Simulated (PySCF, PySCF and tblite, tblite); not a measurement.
# C₅H₈O₂: conformers and averaged spectra

Aim: find the conformers of C₅H₈O₂ (`C=CC(=O)OCC`), weigh them, and average their properties.

Computed with tblite 0.8.0 (tight binding) and PySCF 2.14.0 (DFT, with response routines of our own); each step states its level. Atoms count from 0 throughout.

### 1 The starting structure

15 atoms, charge 0, multiplicity 1; geometry from: MMFF94s geometry.

Bonds of the start (Å): C0–C1 1.34, C0–H7 1.09, C0–H8 1.09, C1–C2 1.50, C1–H9 1.07, C2–O3 1.20, C2–O4 1.35, C5–C6 1.52, C5–H10 1.10, C5–H11 1.09, C6–H12 1.08, C6–H13 1.10, C6–H14 1.09, O4–C5 1.43.

### 2 GFN2-xTB relaxation, conformer 1

Job settings and geometry (Å):

```
{"job": {"xc": "GFN2-xTB", "basis": "xTB", "kind": "relax"}, "charge": 0, "multiplicity": 1}
C     -3.010200    -0.733800     0.357100
C     -1.959300    -0.136400    -0.210200
C     -0.700600     0.060900     0.574200
O     -0.539400    -0.258900     1.723300
O      0.185500     0.673200    -0.236000
C      1.458000     0.958300     0.344500
C      2.384700    -0.235200     0.201100
H     -2.996000    -1.070700     1.393200
H     -3.926600    -0.884800    -0.206900
H     -1.974300     0.201200    -1.223100
H      1.356300     1.260900     1.393600
H      1.879500     1.809600    -0.192900
H      2.473300    -0.526500    -0.836800
H      3.382700    -0.012400     0.596700
H      1.982200    -1.097600     0.741700
```

Run with:

```
> OMP_NUM_THREADS=1 python ens_run.py task.json out
```

One launch serves the whole session.

Output:

```text
step      E/eV     max force
  0    -622.86419    1.341
  1    -622.90047    0.695
  2    -622.91376    0.351
  3    -622.91935    0.162
  4    -622.92217    0.159
  5    -622.92420    0.143
  6    -622.92555    0.098
  7    -622.92622    0.055
  8    -622.92668    0.065
  9    -622.92702    0.047
 10    -622.92716    0.031
 11    -622.92716    0.031
 12    -622.92722    0.027
 13    -622.92743    0.037
 14    -622.92749    0.035
 15    -622.92757    0.029
 16    -622.92770    0.029
 17    -622.92776    0.029
 18    -622.92784    0.024
 19    -622.92791    0.021
 20    -622.92800    0.028
 21    -622.92809    0.027
 22    -622.92815    0.021
 23    -622.92819    0.016
 24    -622.92823    0.017
 25    -622.92828    0.021
 26    -622.92833    0.022
 27    -622.92838    0.017
 28    -622.92841    0.013
 29    -622.92842    0.008
 30    -622.92843    0.007
 31    -622.92843    0.007
 32    -622.92844    0.006
 33    -622.92844    0.006
 34    -622.92845    0.005
 35    -622.92845    0.005
 36    -622.92845    0.006
 37    -622.92846    0.006
 38    -622.92846    0.006
 39    -622.92847    0.005
 40    -622.92847    0.005
 41    -622.92847    0.005
 42    -622.92848    0.007
 43    -622.92848    0.008
 44    -622.92849    0.007
 45    -622.92850    0.008
 46    -622.92851    0.010
 47    -622.92852    0.010
 48    -622.92854    0.011
 49    -622.92856    0.009
 50    -622.92857    0.008
 51    -622.92857    0.007
 52    -622.92858    0.005
 53    -622.92858    0.004
```

The energy fell by 0.064 eV, and the atoms moved 0.03 Å (root mean square).

GFN2-xTB relaxation, conformer 2:

Job settings and geometry (Å):

```
{"job": {"xc": "GFN2-xTB", "basis": "xTB", "kind": "relax"}, "charge": 0, "multiplicity": 1}
C      3.258200     0.059100     0.156900
C      2.007600     0.365300    -0.268100
C      0.840100    -0.286900     0.356700
O      0.861400    -1.100500     1.242500
O     -0.276300     0.204400    -0.252600
C     -1.508000    -0.337900     0.236200
C     -2.646600     0.296400    -0.534300
H      3.429700    -0.653900     0.957200
H      4.121400     0.531400    -0.290000
H      1.834100     1.077400    -1.046100
H     -1.606300    -0.108700     1.303800
H     -1.517200    -1.426500     0.094700
H     -2.643400     1.383200    -0.401500
H     -2.545800     0.088600    -1.604700
H     -3.613300    -0.083400    -0.181500
```

Output:

```text
step      E/eV     max force
  0    -622.83213    2.297
  1    -622.87393    1.709
  2    -622.90011    0.212
  3    -622.90281    0.118
  4    -622.90436    0.156
  5    -622.90522    0.123
  6    -622.90605    0.089
  7    -622.90646    0.033
  8    -622.90646    0.033
  9    -622.90654    0.030
 10    -622.90674    0.038
 11    -622.90680    0.030
 12    -622.90689    0.055
 13    -622.90704    0.079
 14    -622.90716    0.041
 15    -622.90726    0.026
 16    -622.90732    0.024
 17    -622.90737    0.026
 18    -622.90743    0.023
 19    -622.90747    0.016
 20    -622.90750    0.013
 21    -622.90752    0.010
 22    -622.90753    0.012
 23    -622.90755    0.010
 24    -622.90756    0.010
 25    -622.90757    0.008
 26    -622.90758    0.011
 27    -622.90760    0.013
 28    -622.90761    0.012
 29    -622.90762    0.008
 30    -622.90763    0.008
 31    -622.90764    0.009
 32    -622.90764    0.009
 33    -622.90765    0.009
 34    -622.90767    0.011
 35    -622.90768    0.011
 36    -622.90769    0.009
 37    -622.90770    0.008
 38    -622.90771    0.008
 39    -622.90771    0.005
 40    -622.90772    0.005
 41    -622.90772    0.005
 42    -622.90772    0.004
```

Relaxing gained 0.076 eV and moved the atoms by 0.03 Å on average (rms).

GFN2-xTB relaxation, conformer 3:

Job settings and geometry (Å):

```
{"job": {"xc": "GFN2-xTB", "basis": "xTB", "kind": "relax"}, "charge": 0, "multiplicity": 1}
C      2.762100    -0.132700     0.372500
C      1.864200    -1.010400    -0.115100
C      0.433200    -0.764700    -0.290500
O     -0.330700    -1.608900    -0.741400
O      0.083900     0.494600     0.085800
C     -1.305000     0.836900    -0.075500
C     -2.076500     0.435000     1.161600
H      2.472200     0.879200     0.673000
H      3.804100    -0.403100     0.481100
H      2.181800    -2.013300    -0.387700
H     -1.728400     0.387400    -0.979800
H     -1.353600     1.921000    -0.197100
H     -3.128400     0.742100     1.095200
H     -2.038900    -0.652900     1.310200
H     -1.644500     0.897700     2.061800
```

Output:

```text
step      E/eV     max force
  0    -622.80669    1.486
  1    -622.85479    1.495
  2    -622.87775    0.298
  3    -622.88305    0.243
  4    -622.88673    0.197
  5    -622.88935    0.158
  6    -622.89178    0.143
  7    -622.89269    0.076
  8    -622.89331    0.064
  9    -622.89395    0.060
 10    -622.89442    0.056
 11    -622.89476    0.049
 12    -622.89510    0.049
 13    -622.89545    0.053
 14    -622.89567    0.034
 15    -622.89567    0.034
 16    -622.89574    0.034
 17    -622.89580    0.023
 18    -622.89584    0.020
 19    -622.89591    0.021
 20    -622.89594    0.017
 21    -622.89597    0.017
 22    -622.89600    0.018
 23    -622.89604    0.020
 24    -622.89608    0.015
 25    -622.89612    0.016
 26    -622.89615    0.014
 27    -622.89618    0.019
 28    -622.89621    0.020
 29    -622.89624    0.014
 30    -622.89627    0.013
 31    -622.89629    0.010
 32    -622.89631    0.011
 33    -622.89633    0.013
 34    -622.89635    0.011
 35    -622.89636    0.009
 36    -622.89637    0.007
 37    -622.89638    0.006
 38    -622.89639    0.008
 39    -622.89640    0.008
 40    -622.89640    0.007
 41    -622.89641    0.007
 42    -622.89642    0.007
 43    -622.89643    0.007
 44    -622.89644    0.007
 45    -622.89645    0.007
 46    -622.89646    0.008
 47    -622.89646    0.007
 48    -622.89647    0.007
 49    -622.89648    0.008
 50    -622.89649    0.009
 51    -622.89650    0.010
 52    -622.89651    0.008
 53    -622.89652    0.009
 54    -622.89652    0.009
 55    -622.89654    0.009
 56    -622.89654    0.010
 57    -622.89655    0.008
 58    -622.89656    0.005
 59    -622.89656    0.003
```

Relaxing gained 0.090 eV and moved the atoms by 0.04 Å on average (rms).

### 3 GFN2-xTB relaxation, conformer 4

Job settings and geometry (Å):

```
{"job": {"xc": "GFN2-xTB", "basis": "xTB", "kind": "relax"}, "charge": 0, "multiplicity": 1}
C     -2.453100    -0.972100    -0.511200
C     -2.277700     0.201500     0.111500
C     -0.947000     0.789300     0.438800
O     -0.851700     1.870800     1.006900
O      0.062200     0.010400     0.011900
C      1.358900     0.541800     0.280500
C      2.396900    -0.427500    -0.256000
H     -1.628100    -1.579900    -0.845800
H     -3.460400    -1.338200    -0.700500
H     -3.123600     0.789700     0.453900
H      1.489200     0.657600     1.363400
H      1.477300     1.510900    -0.208200
H      2.273700    -1.412100     0.226100
H      2.272000    -0.575100    -1.332900
H      3.406900    -0.059000    -0.060400
```

Output:

```text
step      E/eV     max force
  0    -622.80691    1.613
  1    -622.85099    1.363
  2    -622.86960    0.208
  3    -622.87177    0.166
  4    -622.87307    0.110
  5    -622.87430    0.092
  6    -622.87550    0.066
  7    -622.87587    0.049
  8    -622.87611    0.034
  9    -622.87611    0.034
 10    -622.87622    0.029
 11    -622.87645    0.037
 12    -622.87655    0.043
 13    -622.87664    0.030
 14    -622.87673    0.022
 15    -622.87679    0.023
 16    -622.87687    0.021
 17    -622.87693    0.019
 18    -622.87695    0.010
 19    -622.87697    0.010
 20    -622.87699    0.013
 21    -622.87700    0.013
 22    -622.87702    0.011
 23    -622.87703    0.009
 24    -622.87705    0.013
 25    -622.87707    0.012
 26    -622.87708    0.012
 27    -622.87710    0.009
 28    -622.87711    0.010
 29    -622.87712    0.009
 30    -622.87713    0.010
 31    -622.87714    0.010
 32    -622.87715    0.008
 33    -622.87716    0.009
 34    -622.87717    0.006
 35    -622.87717    0.010
 36    -622.87718    0.009
 37    -622.87719    0.007
 38    -622.87719    0.005
 39    -622.87720    0.005
 40    -622.87720    0.006
 41    -622.87721    0.007
 42    -622.87721    0.006
 43    -622.87722    0.005
 44    -622.87722    0.004
```

Gain 0.070 eV; displacement 0.03 Å root mean square.

### 4 Shieldings, conformer 1: KT2/pcSseg-1 in chloroform

Job settings and geometry (Å):

```
{"job": {"xc": "KT2", "basis": "pcSseg-1", "solvent": "chloroform", "kind": "nmr", "pop": true}, "charge": 0, "multiplicity": 1}
C     -3.015608    -0.728207     0.358527
C     -1.974936    -0.137647    -0.209650
C     -0.710753     0.064994     0.532448
O     -0.508822    -0.273605     1.672194
O      0.189093     0.695646    -0.235428
C      1.467504     0.955938     0.342056
C      2.390027    -0.248216     0.215884
H     -2.951248    -1.070911     1.378759
H     -3.945427    -0.885133    -0.160636
H     -1.980981     0.226403    -1.225757
H      1.331842     1.218797     1.396525
H      1.859881     1.813358    -0.208847
H      2.491211    -0.537459    -0.827412
H      3.370044    -0.000167     0.613057
H      1.983761    -1.085801     0.777576
```

Output:

```text
coarse grid: 12568 points
cycle   1  E = -351.0700964610  dE =  9.073e-01  |g| = 1.032e+00  |ddm| = 3.409e+00
cycle   2  E = -350.3804494528  dE =  6.896e-01  |g| = 2.069e+00  |ddm| = 2.698e+00
cycle   3  E = -351.2223133902  dE = -8.419e-01  |g| = 4.972e-01  |ddm| = 2.271e+00
cycle   4  E = -351.2708910108  dE = -4.858e-02  |g| = 1.496e-01  |ddm| = 4.326e-01
cycle   5  E = -351.2740187946  dE = -3.128e-03  |g| = 6.487e-02  |ddm| = 1.237e-01
cycle   6  E = -351.2749742585  dE = -9.555e-04  |g| = 1.063e-02  |ddm| = 5.199e-02
cycle   7  E = -351.2749953370  dE = -2.108e-05  |g| = 4.614e-03  |ddm| = 1.232e-02
cycle   8  E = -351.2750000658  dE = -4.729e-06  |g| = 1.931e-03  |ddm| = 5.535e-03
final grid: 121432 points
cycle   9  E = -351.3541143616  dE = -2.425e-04  |g| = 1.418e-02  |ddm| = 5.216e-02
cycle  10  E = -351.3540663456  dE =  4.802e-05  |g| = 1.986e-02  |ddm| = 2.620e-02
cycle  11  E = -351.3541511282  dE = -8.478e-05  |g| = 7.363e-03  |ddm| = 1.757e-02
cycle  12  E = -351.3541621200  dE = -1.099e-05  |g| = 9.226e-04  |ddm| = 5.817e-03
cycle  13  E = -351.3541622193  dE = -9.933e-08  |g| = 5.717e-04  |ddm| = 9.661e-04
cycle  14  E = -351.3541623007  dE = -8.135e-08  |g| = 1.003e-04  |ddm| = 5.014e-04
cycle  15  E = -351.3541623031  dE = -2.400e-09  |g| = 3.644e-05  |ddm| = 1.004e-04
cycle  16  E = -351.3541623034  dE = -3.058e-10  |g| = 1.102e-05  |ddm| = 3.290e-05
converged SCF energy = -351.3541623034

GIAO shielding tensors (ppm)
atom      isotropic    diamagn.    paramagn.     s11        s22        s33       span
  0 C       55.450     252.562    -197.112    -55.333     48.507    173.177    228.510
  1 C       58.541     256.056    -197.515    -38.964     73.056    141.530    180.494
  2 C       22.360     252.677    -230.317    -60.220     58.701     68.597    128.817
  3 O      -19.853     405.923    -425.776   -238.375   -159.674    338.489    576.864
  4 O      103.020     404.379    -301.360    -49.272    150.448    207.884    257.156
  5 C      121.912     246.773    -124.860     81.142    121.108    163.488     82.346
  6 C      168.761     250.081     -81.320    148.604    172.156    185.522     36.918
  7 H       24.862      30.894      -6.032     21.846     24.234     28.507      6.661
  8 H       25.464      27.259      -1.795     23.091     25.118     28.183      5.092
  9 H       25.408      32.179      -6.771     23.282     24.111     28.830      5.548
 10 H       26.440      30.901      -4.461     22.806     26.587     29.926      7.121
 11 H       27.534      29.618      -2.085     22.444     27.575     32.582     10.138
 12 H       30.370      30.714      -0.343     26.796     28.420     35.895      9.099
 13 H       30.536      27.635       2.901     26.747     27.457     37.404     10.657
 14 H       29.995      31.863      -1.868     25.435     30.250     34.302      8.867
```

Wall time 15 s (1 thread of Arm Neoverse V2, shared host).

In short: HOMO -6.71 eV, LUMO -2.27 eV; dipole 1.82 D.

### 5 Single-point energy, conformer 1: B3LYP/def2-SVP in chloroform

Changed since step 4:

```diff
@@ -1,2 +1,2 @@
-{"job": {"xc": "KT2", "basis": "pcSseg-1", "solvent": "chloroform", "kind": "nmr", "pop": true}, "charge": 0, "multiplicity": 1}
+{"job": {"xc": "B3LYP", "basis": "def2-SVP", "solvent": "chloroform", "kind": "sp"}, "charge": 0, "multiplicity": 1}
 C     -3.015608    -0.728207     0.358527
```

Output:

```text
coarse grid: 12568 points
cycle   1  E = -345.2938805286  dE =  9.318e-01  |g| = 9.265e-01  |ddm| = 4.045e+00
cycle   2  E = -344.9409632259  dE =  3.529e-01  |g| = 1.640e+00  |ddm| = 2.356e+00
cycle   3  E = -345.4444733456  dE = -5.035e-01  |g| = 2.844e-01  |ddm| = 1.727e+00
cycle   4  E = -345.4598888999  dE = -1.542e-02  |g| = 8.568e-02  |ddm| = 2.920e-01
cycle   5  E = -345.4610470088  dE = -1.158e-03  |g| = 2.841e-02  |ddm| = 7.431e-02
cycle   6  E = -345.4612332929  dE = -1.863e-04  |g| = 4.489e-03  |ddm| = 2.650e-02
cycle   7  E = -345.4612374898  dE = -4.197e-06  |g| = 1.306e-03  |ddm| = 4.790e-03
final grid: 121432 points
cycle   8  E = -345.5369260364  dE = -3.608e-05  |g| = 6.265e-03  |ddm| = 2.825e-02
cycle   9  E = -345.5369186491  dE =  7.387e-06  |g| = 8.700e-03  |ddm| = 1.282e-02
cycle  10  E = -345.5369351749  dE = -1.653e-05  |g| = 1.209e-03  |ddm| = 7.782e-03
cycle  11  E = -345.5369354456  dE = -2.707e-07  |g| = 2.436e-04  |ddm| = 1.100e-03
cycle  12  E = -345.5369354528  dE = -7.200e-09  |g| = 1.538e-04  |ddm| = 3.005e-04
cycle  13  E = -345.5369354572  dE = -4.464e-09  |g| = 2.408e-05  |ddm| = 1.313e-04
cycle  14  E = -345.5369354574  dE = -1.249e-10  |g| = 5.393e-06  |ddm| = 2.800e-05
converged SCF energy = -345.5369354574
```

Run time: 6.9 s. Hardware: 1 thread of Arm Neoverse V2, shared host.

Key values: HOMO -7.72 eV, LUMO -1.37 eV; dipole 1.77 D.

### 6 Shieldings, conformer 2: KT2/pcSseg-1 in chloroform

Job settings and geometry (Å):

```
{"job": {"xc": "KT2", "basis": "pcSseg-1", "solvent": "chloroform", "kind": "nmr", "pop": false}, "charge": 0, "multiplicity": 1}
C      3.251457     0.063792     0.156264
C      2.033980     0.369634    -0.266561
C      0.835742    -0.260862     0.329458
O      0.841742    -1.077864     1.217176
O     -0.281454     0.195977    -0.249804
C     -1.512744    -0.336775     0.238046
C     -2.652161     0.299978    -0.534854
H      3.383167    -0.655771     0.948129
H      4.137062     0.509785    -0.262525
H      1.841534     1.081760    -1.054425
H     -1.588545    -0.124141     1.310730
H     -1.501363    -1.425363     0.109860
H     -2.640511     1.377982    -0.398564
H     -2.552426     0.083145    -1.594982
H     -3.599895    -0.093287    -0.178837
```

Output:

```text
coarse grid: 12568 points
cycle   1  E = -351.0701898595  dE =  9.092e-01  |g| = 1.034e+00  |ddm| = 3.407e+00
cycle   2  E = -350.3800202160  dE =  6.902e-01  |g| = 2.070e+00  |ddm| = 2.671e+00
cycle   3  E = -351.2256954989  dE = -8.457e-01  |g| = 4.844e-01  |ddm| = 2.232e+00
cycle   4  E = -351.2715203461  dE = -4.582e-02  |g| = 1.508e-01  |ddm| = 4.229e-01
cycle   5  E = -351.2747231031  dE = -3.203e-03  |g| = 6.426e-02  |ddm| = 1.234e-01
cycle   6  E = -351.2756654952  dE = -9.424e-04  |g| = 1.025e-02  |ddm| = 5.129e-02
cycle   7  E = -351.2756847866  dE = -1.929e-05  |g| = 4.578e-03  |ddm| = 1.183e-02
cycle   8  E = -351.2756894280  dE = -4.641e-06  |g| = 1.856e-03  |ddm| = 5.470e-03
final grid: 121432 points
cycle   9  E = -351.3537949401  dE = -2.375e-04  |g| = 1.389e-02  |ddm| = 4.906e-02
cycle  10  E = -351.3537583481  dE =  3.659e-05  |g| = 1.816e-02  |ddm| = 2.561e-02
cycle  11  E = -351.3538331955  dE = -7.485e-05  |g| = 5.895e-03  |ddm| = 1.592e-02
cycle  12  E = -351.3538409952  dE = -7.800e-06  |g| = 8.504e-04  |ddm| = 4.812e-03
cycle  13  E = -351.3538410625  dE = -6.739e-08  |g| = 5.687e-04  |ddm| = 8.819e-04
cycle  14  E = -351.3538411357  dE = -7.313e-08  |g| = 9.549e-05  |ddm| = 4.729e-04
cycle  15  E = -351.3538411378  dE = -2.095e-09  |g| = 3.528e-05  |ddm| = 9.365e-05
cycle  16  E = -351.3538411380  dE = -2.615e-10  |g| = 1.182e-05  |ddm| = 3.030e-05
converged SCF energy = -351.3538411380

GIAO shielding tensors (ppm)
atom      isotropic    diamagn.    paramagn.     s11        s22        s33       span
  0 C       55.681     252.169    -196.488    -55.100     48.872    173.270    228.370
  1 C       58.899     255.790    -196.892    -38.800     73.448    142.049    180.849
  2 C       22.199     251.723    -229.525    -59.187     58.648     67.135    126.322
  3 O      -29.297     405.954    -435.251   -242.368   -172.860    327.339    569.707
  4 O      101.701     404.224    -302.523    -58.604    165.069    198.639    257.243
  5 C      120.879     247.289    -126.409     98.700    105.289    158.649     59.949
  6 C      170.062     248.231     -78.169    156.273    168.736    185.178     28.905
  7 H       24.886      30.692      -5.805     21.876     24.305     28.479      6.603
  8 H       25.490      27.079      -1.589     23.082     25.158     28.231      5.149
  9 H       25.407      32.183      -6.775     23.274     23.929     29.019      5.745
 10 H       27.243      31.656      -4.413     22.640     27.851     31.238      8.598
 11 H       27.247      31.623      -4.376     22.643     27.846     31.252      8.609
 12 H       30.145      29.946       0.199     26.475     28.217     35.743      9.268
 13 H       30.144      29.921       0.223     26.474     28.218     35.741      9.267
 14 H       30.271      26.917       3.354     26.226     27.706     36.880     10.654
```

It took 14 s on 1 thread of Arm Neoverse V2, shared host.

This run: HOMO -6.68 eV, LUMO -2.26 eV; dipole 2.00 D.

### 7 Single-point energy, conformer 2: B3LYP/def2-SVP in chloroform

Changed since step 6:

```diff
@@ -1,2 +1,2 @@
-{"job": {"xc": "KT2", "basis": "pcSseg-1", "solvent": "chloroform", "kind": "nmr", "pop": false}, "charge": 0, "multiplicity": 1}
+{"job": {"xc": "B3LYP", "basis": "def2-SVP", "solvent": "chloroform", "kind": "sp"}, "charge": 0, "multiplicity": 1}
 C      3.251457     0.063792     0.156264
```

Output:

```text
coarse grid: 12568 points
cycle   1  E = -345.2942223220  dE =  9.341e-01  |g| = 9.295e-01  |ddm| = 4.039e+00
cycle   2  E = -344.9388424844  dE =  3.554e-01  |g| = 1.645e+00  |ddm| = 2.377e+00
cycle   3  E = -345.4464794181  dE = -5.076e-01  |g| = 2.790e-01  |ddm| = 1.740e+00
cycle   4  E = -345.4612513903  dE = -1.477e-02  |g| = 8.644e-02  |ddm| = 2.890e-01
cycle   5  E = -345.4624398563  dE = -1.188e-03  |g| = 2.803e-02  |ddm| = 7.490e-02
cycle   6  E = -345.4626220719  dE = -1.822e-04  |g| = 4.374e-03  |ddm| = 2.614e-02
cycle   7  E = -345.4626259985  dE = -3.927e-06  |g| = 1.371e-03  |ddm| = 4.580e-03
final grid: 121432 points
cycle   8  E = -345.5374783232  dE = -3.447e-05  |g| = 6.543e-03  |ddm| = 2.539e-02
cycle   9  E = -345.5374684925  dE =  9.831e-06  |g| = 9.568e-03  |ddm| = 1.383e-02
cycle  10  E = -345.5374879534  dE = -1.946e-05  |g| = 1.639e-03  |ddm| = 8.881e-03
cycle  11  E = -345.5374884638  dE = -5.104e-07  |g| = 2.789e-04  |ddm| = 1.426e-03
cycle  12  E = -345.5374884753  dE = -1.151e-08  |g| = 1.338e-04  |ddm| = 3.136e-04
cycle  13  E = -345.5374884787  dE = -3.356e-09  |g| = 2.473e-05  |ddm| = 1.131e-04
cycle  14  E = -345.5374884788  dE = -1.309e-10  |g| = 5.202e-06  |ddm| = 2.867e-05
converged SCF energy = -345.5374884788
```

Run time: 6.3 s. Hardware: 1 thread of Arm Neoverse V2, shared host.

Key values: HOMO -7.70 eV, LUMO -1.36 eV; dipole 1.93 D.

(Continued in part 2 of 3.)
